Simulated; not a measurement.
# Y3Sb2: a trial structure relaxed, part 2 of 2

Where does Y3Sb2 go from the start given, Mg3P2 type (Pn-3m, No. 224)?

DFT PBE, scalar-relativistic, plane waves, PAW.

## Step 4: Relaxing cell and atoms

The input, input.yaml:

```yaml
crystal:
  lattice:
    - [7.1113125894, 0.0, 0.0]
    - [0.0, 7.1113125894, 0.0]
    - [0.0, 0.0, 7.1113125894]
  atoms:
    - { symbol: "Y", position: [0.0, 0.5, 0.5] }
    - { symbol: "Y", position: [0.0, 0.5, 0.0] }
    - { symbol: "Y", position: [0.5, 0.0, 0.5] }
    - { symbol: "Y", position: [0.0, 0.0, 0.5] }
    - { symbol: "Y", position: [0.5, 0.0, 0.0] }
    - { symbol: "Y", position: [0.5, 0.5, 0.0] }
    - { symbol: Sb, position: [0.25, 0.25, 0.25] }
    - { symbol: Sb, position: [0.25, 0.75, 0.75] }
    - { symbol: Sb, position: [0.75, 0.75, 0.25] }
    - { symbol: Sb, position: [0.75, 0.25, 0.75] }
basis:
  ecutwfc: 420
kpoints:
  mp_grid: { grid: [6, 6, 6] }
hamiltonian:
  xc: pbe
scf:
  occupations: { method: gaussian, width: 0.1 }
output:
  forces: true
  stress: true
  eigenvalues: true
relax:
  adjacent_minimum: "off"
  f_tol: 0.01
  max_steps: 80
  cell: { stress_tol: 0.05 }
```

Command:

```
$ dft run input.yaml --threads 1 --pin off --max-ram 2560MiB --backend cpu --events-out ev --progress --plain --runs-dir out
```

The log of the run, cut to the lines that bear on the results:

```text
Warning: RAYON_NUM_THREADS=1 ignored (pool sized by the plan → 1); use --threads N
[...]
Pseudopotentials: kind: paw
Pseudopotential: Y, paw, valence charge 11, recommended cutoff 420 eV (normal), Y.paw
Pseudopotential: Sb, paw, valence charge 15, recommended cutoff 420 eV (normal), Sb.paw
Functional definition: PBE
[...]
Crystal: 10 atoms, lattice volume = 359.625 Å³
Basis set: ecut = 420 eV, 7075 PW (Γ), exchange–correlation on 96×96×96 points (8 copies of the dense FFT grid, shifted against one another)
Bands: 76, of which v1, the nominal top of the filled ones, is band 63 counted from 1 (62 counted from 0)
Symmetry: 48 space group operations
Space group: Pn-3m (ITA 224), of the structure as read, at distance tolerance 7.1e-5 Å
k-points: 20 of 216
[...]
SCF iter   1: F=—  HF=-49035.508607 eV  |F-HF|=—  |Δ(HF+E_count)|=         —  Δρ=2.83e-3  dr2=5.93e-2  ethr=1.77e-3  ⟨swp⟩=6.4  Hψ=5758  notcnv=0
[...]
  F+E_penalty+E_count = -49035.50515914 eV   max|allowed force component| = 7.055e-18 eV/Å   (the final SCF, on the basis selected at the relaxed cell)
  cell:  # Å, volume = 358.6798 Å³
    - [7.105079807242698, 2.246918268451775e-34, 8.024708101613483e-35]
    - [1.925929944387236e-34, 7.105079807242698, 3.209883240645393e-35]
    - [8.024708101613482e-35, 3.209883240645393e-35, 7.105079807242698]
  atoms:
    - { symbol: Y, position: [1.3523679341367287e-36, 0.5, 0.5] }
    - { symbol: Y, position: [4.2087382774242205e-36, 0.5, 5.1203083190783165e-36] }
    - { symbol: Y, position: [0.5, -1.6820847577137435e-36, 0.5] }
    - { symbol: Y, position: [4.102946783228387e-36, 1.8442983821473557e-36, 0.5] }
    - { symbol: Y, position: [0.5, -3.2336933392526275e-36, -7.292560333232755e-36] }
    - { symbol: Y, position: [0.5, 0.5, -1.0861260070772175e-36] }
    - { symbol: Sb, position: [0.25, 0.25, 0.25] }
    - { symbol: Sb, position: [0.25, 0.75, 0.75] }
    - { symbol: Sb, position: [0.75, 0.75, 0.25] }
    - { symbol: Sb, position: [0.75, 0.25, 0.75] }
```

Wall time 2.2 min (1 thread of Arm Neoverse V1, shared host); peak memory 0.77 GiB.

Relaxation path:

| step | energy from step 1 (eV/cell) | largest force component (eV/Å) | pressure (GPa) | volume (Å³) |
| --- | --- | --- | --- | --- |
| 1 | 0.0000 | 0.0000 | -0.13 | 359.62 |
| 2 | -0.0002 | 0.0000 | 0.11 | 357.88 |
| 3 | -0.0004 | 0.0000 | 0.00 | 358.68 |
| 4 | -0.0004 | 0.0000 | 0.00 | 358.68 |

Step 1 is the start. Step 4 repeats the geometry before it on a plane-wave basis chosen anew for that cell, so its energy need not be comparable with the rows above.

|  | before | after | change |
| --- | --- | --- | --- |
| a (Å) | 7.111 | 7.105 | -0.1 % |
| b (Å) | 7.111 | 7.105 | -0.1 % |
| c (Å) | 7.111 | 7.105 | -0.1 % |
| volume (Å³/atom) | 35.96 | 35.87 | -0.3 % |
| shortest distance (Å) | 3.079 | 3.077 | -0.1 % |
| space group (0.01 Å) | Pn-3m | Pn-3m | same |

Forces and stress were held to the start's 48 operations: a distortion of lower symmetry was not tested.

## Step 5: Variant: hubbard.sites [{species: Y, l: d, u_eff: 3.0}], hubbard.double_counting fll, ecutwfc left out

Edit input.yaml of step 4 so:

```diff
@@ -2,5 +2,5 @@
   lattice:
-    - [7.1113125894, 0.0, 0.0]
-    - [0.0, 7.1113125894, 0.0]
-    - [0.0, 0.0, 7.1113125894]
+    - [7.1050798072, 0.0, 0.0]
+    - [0.0, 7.1050798072, 0.0]
+    - [0.0, 0.0, 7.1050798072]
   atoms:
@@ -16,4 +16,2 @@
     - { symbol: Sb, position: [0.75, 0.25, 0.75] }
-basis:
-  ecutwfc: 420
 kpoints:
@@ -22,2 +20,3 @@
   xc: pbe
+  hubbard: { sites: [{ species: "Y", l: d, u_eff: 3.0 }], double_counting: fll }
 scf:
@@ -26,8 +25,3 @@
   forces: true
+  eigenvalues: true
   stress: true
-  eigenvalues: true
-relax:
-  adjacent_minimum: "off"
-  f_tol: 0.01
-  max_steps: 80
-  cell: { stress_tol: 0.05 }
```

Command:

```
$ dft run input.yaml --threads 1 --pin off --max-ram 2560MiB --backend cpu --events-out ev --progress --plain --runs-dir out
```

The log of the run:

```text
Warning: RAYON_NUM_THREADS=1 ignored (pool sized by the plan → 1); use --threads N
Y: projections on atomic orbitals take those of the free atom [Ar 3d10] 4s2 4p6 4d1 5s2, of charge +0.00 (hamiltonian.pseudopotentials.projection_atoms); the dataset's partial waves leave at most 3.7e-6 of an orbital's norm unspanned inside its sphere
Sb: projections on atomic orbitals take those of the free atom [Kr] 4d10 5s2 5p3, of charge +0.00 (hamiltonian.pseudopotentials.projection_atoms); the dataset's partial waves leave at most 3.6e-6 of an orbital's norm unspanned inside its sphere
[... 9 set-up lines as earlier in the session ...]
Crystal: 10 atoms, lattice volume = 358.680 Å³
Basis set: ecut = 420 eV, 6979 PW (Γ), exchange–correlation on 96×96×96 points (8 copies of the dense FFT grid, shifted against one another)
Bands: 76, of which v1, the nominal top of the filled ones, is band 63 counted from 1 (62 counted from 0)
[... 2 set-up lines as earlier in the session ...]
k-points: 20 of 216
[... 5 set-up lines as earlier in the session ...]
Initial density: superposition of atomic densities (chi_scale 0.1, normalization cell, long waves of neutral atoms under a Hubbard term (reshape's long-wave potential 0.00 eV rms, cloud 3.29 Å wide))
[... 2 set-up lines as earlier in the session ...]
SCF iter   1: F=—  HF=-49021.317037 eV  |F-HF|=—  |Δ(HF+E_count)|=         —  Δρ=2.84e-2  dr2=4.03e0  ethr=3.10e-3  ⟨swp⟩=6.6  Hψ=5694  notcnv=0
preconditioner: auto → Kerker (q_TF=auto, 2.292 Å⁻¹)  [metal: Δε(μ)=0.028 eV  Ē_g=5.144 eV  σ=0.100 eV  W_gap=0.16  n_scr=80 (ndim 8)  ℏωp=12.1 eV  f_vac=0.008  D(μ)=18.15/eV (n_scr^D=170)]
SCF iter   2: F=—  HF=-49021.460415 eV  |F-HF|=—  |Δ(HF+E_count)|=   1.43e-1  Δρ=1.78e-2  dr2=1.97e0  ethr=3.10e-3  ⟨swp⟩=3.0  Hψ=3021  notcnv=0  defer=59
SCF iter   3: F=—  HF=-49021.537823 eV  |F-HF|=—  |Δ(HF+E_count)|=   7.74e-2  Δρ=6.52e-3  dr2=4.78e-1  ethr=1.56e-3  ⟨swp⟩=3.9  Hψ=2833  notcnv=0  defer=74
SCF iter   4: F=—  HF=-49021.439627 eV  |F-HF|=—  |Δ(HF+E_count)|=   9.82e-2  Δρ=2.74e-3  dr2=9.43e-2  ethr=3.79e-4  ⟨swp⟩=2.2  Hψ=2226  notcnv=0  defer=87
SCF iter   5: F=—  HF=-49021.431093 eV  |F-HF|=—  |Δ(HF+E_count)|=   8.53e-3  Δρ=1.03e-3  dr2=7.76e-3  ethr=7.48e-5  ⟨swp⟩=2.0  Hψ=1845  notcnv=0  defer=87
SCF iter   6: F=—  HF=-49021.437103 eV  |F-HF|=—  |Δ(HF+E_count)|=   6.01e-3  Δρ=4.72e-4  dr2=1.51e-3  ethr=6.16e-6  ⟨swp⟩=2.0  Hψ=1817  notcnv=0  defer=87
SCF iter   7: F=—  HF=-49021.438348 eV  |F-HF|=—  |Δ(HF+E_count)|=   1.25e-3  Δρ=1.63e-4  dr2=2.57e-4  ethr=1.20e-6  ⟨swp⟩=2.2  Hψ=2072  notcnv=0  defer=87
SCF iter   8: F=—  HF=-49021.438457 eV  |F-HF|=—  |Δ(HF+E_count)|=   1.09e-4  Δρ=7.05e-5  dr2=5.07e-5  ethr=2.04e-7  ⟨swp⟩=2.8  Hψ=2537  notcnv=0  defer=87
SCF iter   9: F=—  HF=-49021.438809 eV  |F-HF|=—  |Δ(HF+E_count)|=   3.52e-4  Δρ=2.03e-5  dr2=3.01e-6  ethr=4.02e-8  ⟨swp⟩=2.0  Hψ=1908  notcnv=0  defer=87
SCF iter  10: F=—  HF=-49021.438811 eV  |F-HF|=—  |Δ(HF+E_count)|=   2.13e-6  Δρ=5.30e-6  dr2=1.29e-7  ethr=2.39e-9  ⟨swp⟩=2.0  Hψ=1817  notcnv=0  defer=87
SCF iter  11: F=-49021.438811 eV  HF=-49021.438811 eV  |F-HF|=1.15e-8  |Δ(HF+E_count)|=   1.45e-7  Δρ=1.41e-6  dr2=9.04e-9  ethr=7.94e-11  ⟨swp⟩=13.7  Hψ=6405  notcnv=0
SCF 1 converged in 11 iterations: F = -49021.438811 eV  dr2 = 9.04e-9
SCF converged after 11 iterations
Free energy (F): -49021.438811 eV
Harris-Foulkes:  -49021.438811 eV  (|F-HF|=1.15e-8)
Internal energy: -49021.384915 eV  (E = F + TS)
E sigma→0 (E₀):  -49021.411863 eV
Entropy (-TS):   -0.053896 eV (-5.390 meV/atom)
Fermi energy:    8.662293 eV
--- Per-component energies (eV) ---
  E_band       = -1579.182450
  E_kinetic    = 2667.950314
  E_local      = -12149.630520  (includes V_loc(G=0)·N_el)
  E_nonlocal   = 1753.437939
  E_hartree    = 5017.728736
  E_xc         = -1596.286136
  E_vxc        = -1583.106144  (∫ρ·V_xc dr)
  E_hubbard    = 12.918033  (on-site DFT+U / exact-exchange correction)
  E_vhub       = 8.434699  (the Hubbard potential's part of the band-sum identity)
  E_paw        = -35261.532430  (= ΣΔE_a)
  E_vpaw       = -2311.729212  (= ΣTr[D̂ρ^β])
  E_aug_tail   = 0.000013  (compensation charges beyond the density's cutoff)
  E_ewald      = -9465.970864
  E_smearing   = -0.053896  (= −TS)
  E_closure    = -0.000000  (closes the sum)
  Σ components = -49021.438811   (vs F -49021.438811, Δ=0.00e0)
--- Forces (eV/Å), atoms counted from 1 ---
  atom   1  Y     -0.00000000     0.00000000    -0.00000000
  atom   2  Y      0.00000000    -0.00000000    -0.00000000
  atom   3  Y      0.00000000    -0.00000000     0.00000000
  atom   4  Y      0.00000000    -0.00000000     0.00000000
  atom   5  Y      0.00000000     0.00000000     0.00000000
  atom   6  Y     -0.00000000     0.00000000    -0.00000000
  atom   7  Sb     0.00000000    -0.00000000    -0.00000000
  atom   8  Sb     0.00000000     0.00000000     0.00000000
  atom   9  Sb     0.00000000    -0.00000000     0.00000000
  atom  10  Sb     0.00000000    -0.00000000     0.00000000
  max |Σ_I F_I| component: 2.39e-18 eV/Å
--- Stress (GPa, compression-positive) ---
        3.353232       0.000000      -0.000000
       -0.000000       3.353232      -0.000000
        0.000000      -0.000000       3.353232
  P = ⅓ Tr σ = 3.3532 GPa (33.532 kbar)
--- Band table (eV; the first three rows and the last of 20) ---
  k-point 0: bands = ["-35.1576", "-35.1427", "-35.1427", "-35.1193", "-35.1193", "-35.1020", "-19.9759", "-19.9759", "-19.9759", "-19.9717", "-19.9717", "-19.9717", "-19.9669", "-19.9669", "-19.9236", "-19.9236", "-19.9236", "-19.9226", "-19.9226", "-19.9226", "-19.9222", "-19.9222", "-19.9191", "-19.9191", "-19.9191", "-19.9168", "-15.3118", "-15.3118", "-15.3118", "-15.2956", "-15.2956", "-15.2956", "-15.2378", "-15.2378", "-15.2378", "-15.2089", "-15.2089", "-15.2089", "-14.9051", "-14.9051", "-14.9051", "-14.8953", "-14.8953", "-14.8953", "-1.3463", "-0.5137", "-0.5137", "-0.5137", "4.1797", "4.1797", "5.4998", "5.9392", "5.9392", "5.9392", "6.2692", "6.2692", "6.2692", "7.0221", "7.0221", "7.0221", "7.7404", "7.7404", "8.2488", "8.2488", "8.2488", "8.2744", "8.4505", "9.6254", "10.7402", "10.7402", "10.7763", "10.7763", "11.1153", "11.1153", "11.1153", "11.2589"]
  k-point 1: bands = ["-35.1567", "-35.1436", "-35.1418", "-35.1217", "-35.1187", "-35.1039", "-19.9757", "-19.9757", "-19.9752", "-19.9719", "-19.9719", "-19.9714", "-19.9675", "-19.9673", "-19.9235", "-19.9235", "-19.9235", "-19.9227", "-19.9227", "-19.9226", "-19.9222", "-19.9222", "-19.9192", "-19.9192", "-19.9190", "-19.9170", "-15.3097", "-15.3097", "-15.3067", "-15.2954", "-15.2942", "-15.2942", "-15.2373", "-15.2373", "-15.2147", "-15.2113", "-15.2113", "-15.1926", "-14.9270", "-14.9183", "-14.9046", "-14.9046", "-14.8959", "-14.8959", "-1.2947", "-0.5731", "-0.4985", "-0.4985", "4.2577", "4.2859", "5.5559", "5.7209", "5.9629", "5.9629", "6.0446", "6.2417", "6.2417", "6.8161", "6.9752", "6.9752", "7.8875", "7.9169", "8.3033", "8.3378", "8.3851", "8.3851", "8.7462", "9.8037", "10.7120", "10.7231", "10.7298", "10.8492", "11.0076", "11.0076", "11.1547", "11.1950"]
  k-point 2: bands = ["-35.1540", "-35.1463", "-35.1389", "-35.1275", "-35.1168", "-35.1085", "-19.9753", "-19.9753", "-19.9736", "-19.9724", "-19.9724", "-19.9705", "-19.9691", "-19.9682", "-19.9232", "-19.9232", "-19.9232", "-19.9228", "-19.9228", "-19.9225", "-19.9224", "-19.9223", "-19.9193", "-19.9193", "-19.9186", "-19.9174", "-15.3056", "-15.3056", "-15.2990", "-15.2950", "-15.2914", "-15.2914", "-15.2352", "-15.2352", "-15.2173", "-15.2173", "-15.1520", "-15.1418", "-14.9861", "-14.9811", "-14.9032", "-14.9032", "-14.8974", "-14.8974", "-1.1505", "-0.7336", "-0.4706", "-0.4706", "4.4839", "4.5878", "5.2784", "5.5626", "5.7298", "6.0240", "6.0240", "6.1780", "6.1780", "6.4139", "6.8985", "6.8985", "8.1447", "8.2745", "8.3502", "8.5234", "8.6609", "8.6609", "9.4078", "10.2206", "10.6296", "10.6732", "10.6794", "10.8104", "10.8104", "11.0318", "11.0629", "11.1045"]
  k-point 19: bands = ["-35.1352", "-35.1352", "-35.1352", "-35.1352", "-35.1352", "-35.1352", "-19.9754", "-19.9754", "-19.9754", "-19.9743", "-19.9743", "-19.9677", "-19.9677", "-19.9677", "-19.9235", "-19.9235", "-19.9226", "-19.9226", "-19.9226", "-19.9223", "-19.9223", "-19.9223", "-19.9188", "-19.9188", "-19.9188", "-19.9183", "-15.3108", "-15.2938", "-15.2925", "-15.2925", "-15.2707", "-15.2707", "-15.0780", "-15.0780", "-15.0780", "-15.0726", "-15.0726", "-15.0726", "-15.0709", "-15.0709", "-15.0709", "-15.0482", "-15.0482", "-15.0482", "-0.6961", "-0.6961", "-0.6961", "-0.5238", "4.5291", "4.5291", "4.5291", "5.6001", "6.0021", "6.0021", "6.0021", "6.2671", "6.2671", "6.9637", "6.9637", "6.9637", "8.9585", "8.9585", "8.9585", "9.4173", "9.4173", "9.4173", "10.0855", "10.1119", "10.1119", "10.1119", "10.3199", "10.3278", "10.3278", "10.5262", "10.5262", "10.5262"]
Occupation matrices written to <dir>
```

It took 48 s on 1 thread of Arm Neoverse V1, shared host; peak memory 1.1 GiB.

| run | ending | energy change | pressure (GPa) | gap (eV) | force (eV/Å) | cycles | time |
| --- | --- | --- | --- | --- | --- | --- | --- |
| step 4 | converged | 0 | 0.0 | 0.00 | 0.00 | - | 2.2 min |
| variant | converged | +1.41 eV/atom (U changed: no physical gain or loss) | 3.4 | 0.00 | 0.00 | 11 | 48 s |

Changing the Hubbard U moves the energy by +1.41 eV/atom, and the pressure goes from 0.0 to 3.4 GPa. The U term adds an energy of its own, so the shift says nothing about which run is better.

## Step 6: Results

This closing draws on all 2 parts. Changes of volume or cell count from the first structure of part 1.

Formation energies count from the elements, computed with the same settings in runs not shown here.

| quantity | value |
| --- | --- |
| cell | a = 7.105 Å, b = 7.105 Å, c = 7.105 Å, α = 90.00°, β = 90.00°, γ = 90.00° |
| space group | Pn-3m (No. 224) |
| volume | 35.87 Å³/atom |
| gap on the mesh | none (metal) |
| formation energy from the elements | -0.549 eV/atom |

The space group stayed Pn-3m, and from the first guess the volume went from 31.18 to 35.87 Å³/atom. With -0.55 eV/atom it lies under the elements, which doesn't yet make it stable against other compounds of them. Spin-orbit coupling is left out for Sb.
